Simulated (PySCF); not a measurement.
**C2H6GeO: NMR shifts, electronic excitations and K edges in gas and solvents**


The runs use PySCF 2.14.0, with density-fitted response routines of our own; the level of theory stands in each step. All values are computed, except where a source is named. Atoms count from 0, in the outputs and in this text.

## 1. Starting geometry

10 atoms, charge 0, multiplicity 1; geometry from: GFN2-xTB.

Bonds of the start (Å): C0–C1 1.50, C1–O2 1.20, C1–Ge3 2.01, C0–H4 1.09, C0–H5 1.09, C0–H6 1.09, Ge3–H7 1.50, Ge3–H8 1.50, Ge3–H9 1.49.

## 2. Optimising the geometry at PBE0-D3(BJ)/def2-SVP

What the job is given:

```
{"job": {"xc": "PBE0", "basis": "def2-SVP", "d3": "d3bj", "grid": 1, "kind": "geom"}, "charge": 0, "multiplicity": 1}
C     -1.486932    -0.056877     0.156611
C     -0.276093     0.684055    -0.317964
O     -0.313858     1.768117    -0.836211
Ge     1.491086    -0.227507    -0.034199
H     -2.393737     0.530641     0.029710
H     -1.351263    -0.321112     1.205294
H     -1.561377    -0.984123    -0.411602
H      2.080322     0.171867     1.280857
H      1.356163    -1.720966    -0.001017
H      2.464571     0.160559    -1.094006
```

What it wrote:

```text
step   0  E = -2231.21063943  max force = 0.015546
step   1  E = -2231.21338476  max force = 0.004727
step   2  E = -2231.21358629  max force = 0.000530
step   3  E = -2231.21358931  max force = 0.000879
step   4  E = -2231.21359707  max force = 0.000451
step   5  E = -2231.21360085  max force = 0.000434
optimisation converged
```

Wall time 35 s (1 thread, shared host).

Relaxation path:

```csv
step,energy from step 0 (eV),largest force component (eV/Å)
0,0.0000,0.7994
1,-0.0747,0.2431
2,-0.0802,0.0273
3,-0.0803,0.0452
4,-0.0805,0.0232
5,-0.0806,0.0223
```

Bonds that changed most:

```csv
bond,before (Å),after (Å),change (Å)
Ge3–H7,1.495,1.540,+0.044
Ge3–H9,1.490,1.535,+0.044
Ge3–H8,1.500,1.542,+0.042
C0–H5,1.090,1.102,+0.012
C0–H6,1.090,1.102,+0.012
C0–H4,1.088,1.099,+0.011
C0–C1,1.497,1.505,+0.008
C1–Ge3,2.009,2.015,+0.006
```

The final coordinates are the input of the step that follows.

```csv
at the end point,value
point group (found at 0.08 Å tolerance),C1
rotational constants (GHz),"9.254, 2.721, 2.189"
dipole moment (D),2.34
```

## 3. NMR shieldings: PBE0/pcSseg-1 in chloroform

What the job is given:

```
{"job": {"kind": "nmr", "xc": "PBE0", "basis": "pcSseg-1", "solvent": "chloroform", "pop": true}, "charge": 0, "multiplicity": 1}
C     -1.717566    -0.334379     0.246827
C     -0.469465     0.389706    -0.181204
O     -0.483755     1.502278    -0.643009
Ge     1.313527    -0.516098     0.061806
H     -2.597245     0.307725     0.097675
H     -1.636981    -0.628259     1.306267
H     -1.825476    -1.265822    -0.332444
H      1.896509    -0.046779     1.407461
H      1.186788    -2.052900     0.085384
H      2.233553    -0.070689    -1.082708
```

Level: GIAO PBE0/pcSseg-1 NMR shielding, non-relativistic, IEF-PCM chloroform.

What it wrote:

```text
coarse grid: 37792 points
cycle   1  E = -2231.2143732680  dE = -3.796e-01  |g| = 1.094e+00  |ddm| = 2.845e+00
cycle   2  E = -2230.8360249557  dE =  3.783e-01  |g| = 1.740e+00  |ddm| = 1.770e+00
cycle   3  E = -2231.3304115447  dE = -4.944e-01  |g| = 3.583e-01  |ddm| = 1.454e+00
cycle   4  E = -2231.3521408277  dE = -2.173e-02  |g| = 7.868e-02  |ddm| = 2.260e-01
cycle   5  E = -2231.3528839596  dE = -7.431e-04  |g| = 1.242e-02  |ddm| = 6.082e-02
cycle   6  E = -2231.3529122167  dE = -2.826e-05  |g| = 3.192e-03  |ddm| = 1.543e-02
cycle   7  E = -2231.3529142477  dE = -2.031e-06  |g| = 1.062e-03  |ddm| = 2.546e-03
final grid: 78896 points
cycle   8  E = -2231.3529101137  dE =  2.541e-07  |g| = 1.668e-03  |ddm| = 2.827e-03
cycle   9  E = -2231.3529089915  dE =  1.122e-06  |g| = 2.998e-03  |ddm| = 3.106e-03
cycle  10  E = -2231.3529106392  dE = -1.648e-06  |g| = 3.209e-04  |ddm| = 1.976e-03
cycle  11  E = -2231.3529106619  dE = -2.271e-08  |g| = 1.227e-05  |ddm| = 2.086e-04
cycle  12  E = -2231.3529106619  dE = -3.092e-11  |g| = 3.847e-06  |ddm| = 1.608e-05
converged SCF energy = -2231.3529106619

GIAO shielding tensors (ppm)
atom      isotropic    diamagn.    paramagn.     s11        s22        s33       span
  0 C      140.995     251.367    -110.372    106.670    126.478    189.837     83.167
  1 C      -54.924     252.054    -306.978   -145.201   -108.965     89.393    234.594
  2 O     -458.209     403.312    -861.520  -1223.209   -459.984    308.567   1531.776
  3 Ge    1610.726    2756.519   -1145.793   1509.866   1647.590   1674.720    164.853
  4 H       29.085      28.476       0.609     26.449     26.746     34.059      7.610
  5 H       28.433      29.195      -0.762     25.837     28.775     30.688      4.851
  6 H       28.438      28.979      -0.541     25.684     28.645     30.984      5.300
  7 H       27.204      28.282      -1.078     22.034     22.450     37.127     15.093
  8 H       26.809      28.448      -1.640     20.759     23.005     36.662     15.903
  9 H       27.502      28.340      -0.838     21.699     22.789     38.017     16.318
```

It took 18 s on 1 thread, shared host.

Shifts follow as δ = σ(reference) − σ, with reference shieldings (ppm) from runs at the same level and on the same kind of geometry: 1H TMS 31.25, 13C TMS 185.2, 17O H2O 341.0, 73Ge GeMe4 1330. The references are single molecules in the same continuum, so shifts against H2O, NH3 or PH3 are not on the usual liquid scales. Atoms listed in one row are averaged.

```csv
atoms,environment,σ (ppm),δ (ppm)
C1,carbonyl carbon,-54.9,240.1
C0,methyl carbon α to a carbonyl,141.0,44.2
"H7, H8, H9",hydrogen on a germanium bonded to C,27.17,4.08
"H4, H5, H6",hydrogen on a methyl carbon α to a carbonyl,28.65,2.60
O2,carbonyl oxygen,-458.2,799.2
Ge3,"germanium bonded to C, 3 H",1611,-281
```

The run also stored atomic charges by several schemes (e):

```csv
atoms,Mulliken,IAO,Hirshfeld,ESP fit
C0,-0.26,-0.47,-0.12,-0.49
C1,-0.04,0.21,0.10,0.57
O2,-0.38,-0.41,-0.25,-0.51
Ge3,0.22,0.38,0.29,0.08
```

Mayer bond orders: C0–C1 0.99, C1–O2 1.92, C1–Ge3 0.80.

## 4. Chemical shifts: PBE0/pcSseg-1 in dimethylsulfoxide

Settings changed since step 3:

```diff
@@ -1,2 +1,2 @@
-{"job": {"kind": "nmr", "xc": "PBE0", "basis": "pcSseg-1", "solvent": "chloroform", "pop": true}, "charge": 0, "multiplicity": 1}
+{"job": {"kind": "nmr", "xc": "PBE0", "basis": "pcSseg-1", "solvent": "dimethylsulfoxide", "pop": false}, "charge": 0, "multiplicity": 1}
 C     -1.717566    -0.334379     0.246827
```

With the program's defaults for keys left out, this is: GIAO PBE0/pcSseg-1 NMR shielding, non-relativistic, IEF-PCM dimethylsulfoxide.

What it wrote:

```text
coarse grid: 37792 points
cycle   1  E = -2231.2195349972  dE = -3.847e-01  |g| = 1.090e+00  |ddm| = 2.845e+00
cycle   2  E = -2230.8827228338  dE =  3.368e-01  |g| = 1.680e+00  |ddm| = 1.646e+00
cycle   3  E = -2231.3343321356  dE = -4.516e-01  |g| = 3.415e-01  |ddm| = 1.328e+00
cycle   4  E = -2231.3540583353  dE = -1.973e-02  |g| = 7.518e-02  |ddm| = 2.102e-01
cycle   5  E = -2231.3547284869  dE = -6.702e-04  |g| = 1.090e-02  |ddm| = 5.694e-02
cycle   6  E = -2231.3547492093  dE = -2.072e-05  |g| = 2.688e-03  |ddm| = 1.338e-02
cycle   7  E = -2231.3547505756  dE = -1.366e-06  |g| = 9.391e-04  |ddm| = 2.195e-03
final grid: 78896 points
cycle   8  E = -2231.3547465090  dE =  1.816e-07  |g| = 1.443e-03  |ddm| = 2.371e-03
cycle   9  E = -2231.3547457167  dE =  7.923e-07  |g| = 2.539e-03  |ddm| = 2.533e-03
cycle  10  E = -2231.3547469112  dE = -1.195e-06  |g| = 2.760e-04  |ddm| = 1.611e-03
cycle  11  E = -2231.3547469277  dE = -1.656e-08  |g| = 1.170e-05  |ddm| = 1.714e-04
cycle  12  E = -2231.3547469277  dE = -2.092e-11  |g| = 3.594e-06  |ddm| = 1.253e-05
converged SCF energy = -2231.3547469277

GIAO shielding tensors (ppm)
atom      isotropic    diamagn.    paramagn.     s11        s22        s33       span
  0 C      140.712     251.288    -110.576    105.588    126.439    190.109     84.521
  1 C      -57.742     252.192    -309.934   -153.519   -109.246     89.540    243.059
  2 O     -441.646     403.856    -845.502  -1188.963   -445.735    309.761   1498.724
  3 Ge    1608.262    2756.453   -1148.191   1506.925   1644.997   1672.863    165.938
  4 H       29.117      28.471       0.646     26.471     26.783     34.095      7.624
  5 H       28.306      29.048      -0.742     25.676     28.646     30.597      4.921
  6 H       28.319      28.835      -0.516     25.530     28.517     30.908      5.378
  7 H       27.194      28.262      -1.069     22.030     22.434     37.118     15.088
  8 H       26.760      28.379      -1.619     20.709     22.948     36.623     15.914
  9 H       27.536      28.373      -0.837     21.731     22.846     38.032     16.301
```

Wall time 18 s (1 thread, shared host).

In short: δ C1 243.2, C0 44.8, O2 784.7, Ge3 -279, H7 4.08, H4 2.66 ppm (means over like atoms).

## 5. Excited states and response: CAM-B3LYP/def2-SVPD

Settings changed since step 4:

```diff
@@ -1,2 +1,2 @@
-{"job": {"kind": "nmr", "xc": "PBE0", "basis": "pcSseg-1", "solvent": "dimethylsulfoxide", "pop": false}, "charge": 0, "multiplicity": 1}
+{"job": {"kind": "uv", "xc": "CAM-B3LYP", "basis": "def2-SVPD", "dynamic": true, "nstates": 6, "ntriplets": 0}, "charge": 0, "multiplicity": 1}
 C     -1.717566    -0.334379     0.246827
```

Level: TDDFT CAM-B3LYP/def2-SVPD, vertical, gas phase, core orbitals frozen in the response.

What it wrote:

```text
coarse grid: 37792 points
cycle   1  E = -2231.5684252822  dE = -2.983e-01  |g| = 8.449e-01  |ddm| = 3.626e+00
cycle   2  E = -2231.2851393097  dE =  2.833e-01  |g| = 1.506e+00  |ddm| = 1.995e+00
cycle   3  E = -2231.7043044604  dE = -4.192e-01  |g| = 1.204e-01  |ddm| = 1.341e+00
cycle   4  E = -2231.7061668210  dE = -1.862e-03  |g| = 5.341e-02  |ddm| = 1.591e-01
cycle   5  E = -2231.7065932351  dE = -4.264e-04  |g| = 6.820e-03  |ddm| = 5.593e-02
cycle   6  E = -2231.7066077302  dE = -1.450e-05  |g| = 2.702e-03  |ddm| = 1.774e-02
cycle   7  E = -2231.7066097385  dE = -2.008e-06  |g| = 8.676e-04  |ddm| = 5.403e-03
final grid: 78896 points
cycle   8  E = -2231.7065952639  dE = -8.144e-08  |g| = 9.478e-04  |ddm| = 3.310e-03
cycle   9  E = -2231.7065950884  dE =  1.755e-07  |g| = 1.410e-03  |ddm| = 2.043e-03
cycle  10  E = -2231.7065954569  dE = -3.685e-07  |g| = 1.608e-04  |ddm| = 1.173e-03
cycle  11  E = -2231.7065954629  dE = -6.005e-09  |g| = 3.692e-05  |ddm| = 2.009e-04
cycle  12  E = -2231.7065954635  dE = -5.662e-10  |g| = 6.581e-06  |ddm| = 1.037e-04
converged SCF energy = -2231.7065954635

Static polarisability (au): isotropic 61.542, principal 50.679 61.730 72.217

Singlet excitations
state   eV       nm        f      main configurations
  1   3.6839    336.6   0.00112   H->L 0.96
  2   6.3089    196.5   0.01719   H->L+1 0.86, H->L+2 0.10
  3   7.0422    176.1   0.24069   H->L+2 0.58, H->L+3 0.19, H->L+1 0.10
  4   7.1787    172.7   0.03538   H->L+3 0.51, H->L+4 0.27, H->L+2 0.15
  5   7.4193    167.1   0.02798   H->L+5 0.78
  6   7.7166    160.7   0.03090   H->L+4 0.38, H-2->L 0.18, H->L+3 0.11
```

Run time: 27 s. Hardware: 1 thread, shared host.

Frontier orbitals and where they lie:

```csv
orbital,eV,atoms
HOMO−3,-12.16,"O2 39 %, C0 20 %, C1 18 %"
HOMO−2,-11.14,"Ge3 41 %, H8 27 %, H9 15 %"
HOMO−1,-11.10,"Ge3 39 %, H7 25 %, H9 20 %"
HOMO,-8.34,"O2 48 %, C1 18 %, Ge3 15 %"
LUMO,0.04,"C1 37 %, O2 31 %, Ge3 12 %"
LUMO+1,0.78,"Ge3 47 %, C0 10 %, H8 8 %"
LUMO+2,1.40,"Ge3 42 %, H8 12 %, C1 12 %"
```

With each of the 6 states as a Gaussian band of 0.4 eV half-width at 1/e, the absorption peaks at 175 nm (ε 12,000) L/(mol cm). Beyond the last state computed it falls off for lack of states. The curve at chosen wavelengths:

| nm | ε (L/mol/cm) |
| --- | --- |
| 155 | 878 |
| 165 | 4925 |
| 175 | 11655 |
| 185 | 5649 |
| 195 | 1280 |
| 204 | 547 |
| 214 | 141 |
| 224 | 18 |
| 234 | 1 |
| 244 | 0 |
| 254 | 0 |
| 264 | 0 |
| 274 | 1 |
| 283 | 2 |
| 293 | 7 |
| 303 | 16 |
| 313 | 28 |
| 323 | 39 |
| 333 | 45 |
| 343 | 44 |
| 353 | 38 |
| 362 | 30 |
| 372 | 21 |
| 382 | 14 |
| 392 | 8 |
| 402 | 5 |

Further results of this job:

```csv
property,computed
dipole moment (D),2.66
polarisability (Å³),9.12
HOMO–LUMO gap (eV),8.38
−ε(HOMO) (eV),8.34
C6 with itself (au),1380
```

## 6. Ultraviolet spectrum: CAM-B3LYP/def2-SVPD in chloroform

Settings changed since step 5:

```diff
@@ -1,2 +1,2 @@
-{"job": {"kind": "uv", "xc": "CAM-B3LYP", "basis": "def2-SVPD", "dynamic": true, "nstates": 6, "ntriplets": 0}, "charge": 0, "multiplicity": 1}
+{"job": {"kind": "uv", "xc": "CAM-B3LYP", "basis": "def2-SVPD", "solvent": "chloroform", "nstates": 6, "ntriplets": 0}, "charge": 0, "multiplicity": 1}
 C     -1.717566    -0.334379     0.246827
```

With the program's defaults for keys left out, this is: TDDFT CAM-B3LYP/def2-SVPD, vertical, IEF-PCM chloroform (non-equilibrium linear response), core orbitals frozen in the response.

What it wrote:

```text
coarse grid: 37792 points
cycle   1  E = -2231.5845615088  dE = -3.141e-01  |g| = 8.234e-01  |ddm| = 3.625e+00
cycle   2  E = -2231.3794815739  dE =  2.051e-01  |g| = 1.356e+00  |ddm| = 1.916e+00
cycle   3  E = -2231.7098774263  dE = -3.304e-01  |g| = 1.083e-01  |ddm| = 1.206e+00
cycle   4  E = -2231.7114642132  dE = -1.587e-03  |g| = 4.499e-02  |ddm| = 1.442e-01
cycle   5  E = -2231.7117661299  dE = -3.019e-04  |g| = 5.692e-03  |ddm| = 4.768e-02
cycle   6  E = -2231.7117761447  dE = -1.001e-05  |g| = 2.376e-03  |ddm| = 1.427e-02
cycle   7  E = -2231.7117776929  dE = -1.548e-06  |g| = 7.124e-04  |ddm| = 4.874e-03
final grid: 78896 points
cycle   8  E = -2231.7117630992  dE = -7.649e-08  |g| = 7.434e-04  |ddm| = 3.028e-03
cycle   9  E = -2231.7117630086  dE =  9.062e-08  |g| = 1.073e-03  |ddm| = 1.595e-03
cycle  10  E = -2231.7117632197  dE = -2.111e-07  |g| = 1.116e-04  |ddm| = 8.948e-04
cycle  11  E = -2231.7117632227  dE = -2.973e-09  |g| = 3.232e-05  |ddm| = 1.475e-04
cycle  12  E = -2231.7117632231  dE = -4.206e-10  |g| = 5.043e-06  |ddm| = 8.712e-05
converged SCF energy = -2231.7117632231

Static polarisability (au): isotropic 75.589, principal 62.643 76.959 87.164

Singlet excitations
state   eV       nm        f      main configurations
  1   3.7456    331.0   0.00157   H->L 0.96
  2   6.4457    192.4   0.02500   H->L+1 0.83, H->L+2 0.13
  3   7.0814    175.1   0.33799   H->L+2 0.65, H->L+3 0.13, H->L+1 0.12
  4   7.3429    168.8   0.04411   H->L+3 0.58, H->L+4 0.19, H->L+2 0.11
  5   7.5145    165.0   0.03145   H->L+5 0.74, H->L+4 0.15
  6   7.6468    162.1   0.00645   H-2->L 0.60, H-4->L 0.23, H-1->L 0.10
```

Run time: 18 s. Hardware: 1 thread, shared host.

This run: HOMO -8.34 eV, LUMO 0.10 eV; lowest singlet 3.75 eV.

## 7. Excited states and response: CAM-B3LYP/def2-SVPD in dimethylsulfoxide

Settings changed since step 6:

```diff
@@ -1,2 +1,2 @@
-{"job": {"kind": "uv", "xc": "CAM-B3LYP", "basis": "def2-SVPD", "solvent": "chloroform", "nstates": 6, "ntriplets": 0}, "charge": 0, "multiplicity": 1}
+{"job": {"kind": "uv", "xc": "CAM-B3LYP", "basis": "def2-SVPD", "solvent": "dimethylsulfoxide", "nstates": 6, "ntriplets": 0}, "charge": 0, "multiplicity": 1}
 C     -1.717566    -0.334379     0.246827
```

Level: TDDFT CAM-B3LYP/def2-SVPD, vertical, IEF-PCM dimethylsulfoxide (non-equilibrium linear response), core orbitals frozen in the response.

What it wrote:

```text
coarse grid: 37792 points
cycle   1  E = -2231.5901154555  dE = -3.196e-01  |g| = 8.168e-01  |ddm| = 3.625e+00
cycle   2  E = -2231.4047923262  dE =  1.853e-01  |g| = 1.313e+00  |ddm| = 1.912e+00
cycle   3  E = -2231.7121144228  dE = -3.073e-01  |g| = 1.047e-01  |ddm| = 1.183e+00
cycle   4  E = -2231.7136170448  dE = -1.503e-03  |g| = 4.264e-02  |ddm| = 1.399e-01
cycle   5  E = -2231.7138869169  dE = -2.699e-04  |g| = 5.364e-03  |ddm| = 4.569e-02
cycle   6  E = -2231.7138957601  dE = -8.843e-06  |g| = 2.282e-03  |ddm| = 1.337e-02
final grid: 78896 points
cycle   7  E = -2231.7138816223  dE = -6.117e-07  |g| = 2.152e-03  |ddm| = 6.634e-03
cycle   8  E = -2231.7138812229  dE =  3.994e-07  |g| = 2.789e-03  |ddm| = 4.525e-03
cycle   9  E = -2231.7138825773  dE = -1.354e-06  |g| = 3.745e-04  |ddm| = 2.451e-03
cycle  10  E = -2231.7138826084  dE = -3.110e-08  |g| = 8.604e-05  |ddm| = 4.269e-04
cycle  11  E = -2231.7138826115  dE = -3.089e-09  |g| = 2.053e-05  |ddm| = 2.518e-04
cycle  12  E = -2231.7138826115  dE = -6.276e-11  |g| = 1.526e-06  |ddm| = 2.396e-05
converged SCF energy = -2231.7138826115

Static polarisability (au): isotropic 82.392, principal 69.124 84.270 93.780

Singlet excitations
state   eV       nm        f      main configurations
  1   3.7759    328.4   0.00160   H->L 0.96
  2   6.4903    191.0   0.02572   H->L+1 0.82, H->L+2 0.14
  3   7.1178    174.2   0.33369   H->L+2 0.63, H->L+3 0.15, H->L+1 0.13
  4   7.4033    167.5   0.06236   H->L+3 0.59, H->L+4 0.19, H->L+2 0.12
  5   7.5741    163.7   0.02873   H->L+5 0.73
  6   7.6241    162.6   0.00476   H-2->L 0.38, H-1->L 0.30, H-4->L 0.17
```

Run time: 19 s. Hardware: 1 thread, shared host.

In short: HOMO -8.37 eV, LUMO 0.11 eV; lowest singlet 3.78 eV.

## 8. K-edge absorption: BHandHLYP/def2-SVPD+aug-pcX-1+pcseg-1

Settings changed since step 7:

```diff
@@ -1,2 +1,2 @@
-{"job": {"kind": "uv", "xc": "CAM-B3LYP", "basis": "def2-SVPD", "solvent": "dimethylsulfoxide", "nstates": 6, "ntriplets": 0}, "charge": 0, "multiplicity": 1}
+{"job": {"kind": "xas", "xc": "BHandHLYP", "basis": {"default": "aug-pcX-1", "H": "pcseg-1", "Ge": "def2-SVPD"}}, "charge": 0, "multiplicity": 1}
 C     -1.717566    -0.334379     0.246827
```

With the program's defaults for keys left out, this is: core-valence-separated TDA BHandHLYP/aug-pcX-1 H:pcseg-1 Ge:def2-SVPD, K edges, non-relativistic, gas phase.

What it wrote:

```text
coarse grid: 37792 points
cycle   1  E = -2231.5135759003  dE = -3.030e-01  |g| = 7.737e-01  |ddm| = 3.272e+00
cycle   2  E = -2231.3311311277  dE =  1.824e-01  |g| = 1.287e+00  |ddm| = 1.320e+00
cycle   3  E = -2231.6314057901  dE = -3.003e-01  |g| = 8.280e-02  |ddm| = 9.150e-01
cycle   4  E = -2231.6324371665  dE = -1.031e-03  |g| = 4.536e-02  |ddm| = 9.734e-02
cycle   5  E = -2231.6327678073  dE = -3.306e-04  |g| = 5.657e-03  |ddm| = 4.565e-02
cycle   6  E = -2231.6327790854  dE = -1.128e-05  |g| = 2.164e-03  |ddm| = 1.111e-02
cycle   7  E = -2231.6327805473  dE = -1.462e-06  |g| = 8.670e-04  |ddm| = 3.464e-03
final grid: 78896 points
cycle   8  E = -2231.6327730386  dE = -7.144e-08  |g| = 8.729e-04  |ddm| = 1.998e-03
cycle   9  E = -2231.6327729594  dE =  7.916e-08  |g| = 1.156e-03  |ddm| = 1.365e-03
cycle  10  E = -2231.6327731887  dE = -2.293e-07  |g| = 1.430e-04  |ddm| = 7.986e-04
cycle  11  E = -2231.6327731931  dE = -4.396e-09  |g| = 3.930e-05  |ddm| = 1.102e-04
cycle  12  E = -2231.6327731937  dE = -5.580e-10  |g| = 6.078e-06  |ddm| = 7.536e-05
converged SCF energy = -2231.6327731937

C K edge
   eV          f      from atoms
  283.102   0.07707   C1
  284.602   0.00013   C0
  285.621   0.01210   C0
  286.301   0.03574   C0
  286.525   0.02316   C0
  287.051   0.01802   C0
  287.422   0.00381   C0
  287.726   0.00059   C0
  287.737   0.03920   C1
  288.108   0.00268   C0
  288.261   0.00119   C0
  288.493   0.00305   C0

O K edge
   eV          f      from atoms
  528.355   0.05188   O2
  533.893   0.00041   O2
  534.416   0.00759   O2
  534.575   0.00238   O2
  535.028   0.00106   O2
  535.058   0.00066   O2
  535.324   0.00327   O2
  535.462   0.00203   O2
```

Wall time 12 s (1 thread, shared host).

## 9. Side by side: NMR shifts

Shifts (ppm), means over like atoms, with basis size and wall time:

```csv
run,C1,C0,H7,H4,O2,Ge3,functions,time
PBE0/pcSseg-1 in chloroform,240.1,44.2,4.08,2.60,799.2,-281,122,18 s
PBE0/pcSseg-1 in dimethylsulfoxide,243.2,44.8,4.08,2.66,784.7,-279,122,18 s
```

The continuum's effect on the ground state:

```csv
solvent,ε,polarisation energy (Eh),μ (D)
chloroform,4.71,-0.0052,3.04
dimethylsulfoxide,46.83,-0.0078,3.31
```

## 10. Run by run: electronic excitations

Excitations and ground-state properties, with basis size and wall time:

```csv
run,lowest singlet (eV),brightest (eV),f,gap (eV),α (Å³),μ (D),functions,time
CAM-B3LYP/def2-SVPD,3.68,7.04,0.241,8.38,9.12,2.66,149,27 s
CAM-B3LYP/def2-SVPD in chloroform,3.75,7.08,0.338,8.45,11.20,3.34,149,18 s
CAM-B3LYP/def2-SVPD in dimethylsulfoxide,3.78,7.12,0.334,8.48,12.21,3.65,149,19 s
```

The continuum's effect on the ground state:

```csv
solvent,ε,polarisation energy (Eh),μ (D)
chloroform,4.71,-0.0060,3.34
dimethylsulfoxide,46.83,-0.0090,3.65
```

## 11. Results

| quantity | value |
| --- | --- |
| point group | C1 |
| rotational constants (main isotopes) | 9.25, 2.72, 2.19 GHz |
| 13C shifts against TMS (PBE0/pcSseg-1, chloroform) | 240.1, 44.2 ppm |
| 1H shifts against TMS (PBE0/pcSseg-1, chloroform) | 4.08, 2.60 ppm |
| 17O shifts against H2O (PBE0/pcSseg-1, chloroform) | 799.2 ppm |
| 73Ge shifts against GeMe4 (PBE0/pcSseg-1, chloroform) | -281 ppm |
| lowest singlet (CAM-B3LYP/def2-SVPD) | 3.68 eV (337 nm), f = 0.001 |
| brightest of those computed | state 3, 7.04 eV, f = 0.241 |
| C K edge | first line 283.10 eV, strongest 283.10 eV (f = 0.077) |
| O K edge | first line 528.36 eV, strongest 528.36 eV (f = 0.052) |
| range of the shift of O2 | 784.7 to 799.2 ppm |
| range of the lowest singlet | 3.68 to 3.78 eV |

What this shows: Over 5 steps the energy fell by 0.081 eV; of the bonds of the start, Ge3–H7 changed most, 1.495 to 1.540 Å. At PBE0/pcSseg-1: Shielding is most anisotropic at O2 (span 1532 ppm, paramagnetic term -862 ppm). The first singlet state (HOMO→LUMO 0.96) lies at 3.68 eV and is weak; the strongest absorption computed is state 3 at 7.04 eV. At the C edge the strongest single line lifts a 1s electron of C1 into LUMO (weight 0.84), and it is the first line. At the O edge the strongest single line lifts a 1s electron of O2 into LUMO (weight 0.86), and it is the first line. Absolute edge energies from this method are off by several eV; spacings are better. Across the 2 runs the shift of O2 moves most, between 784.7 (PBE0/pcSseg-1 in dimethylsulfoxide) and 799.2 ppm (PBE0/pcSseg-1 in chloroform). The continuum holds electrostatics alone: no hydrogen bonds to the solvent, and the gas-phase geometry is kept. The lowest singlet runs from 3.68 eV (CAM-B3LYP/def2-SVPD) to 3.78 eV (CAM-B3LYP/def2-SVPD in dimethylsulfoxide), while the orbital gap spans 8.38 to 8.48 eV. Spin-orbit coupling is left out, which matters for shieldings and couplings at and beside the heavy atoms.
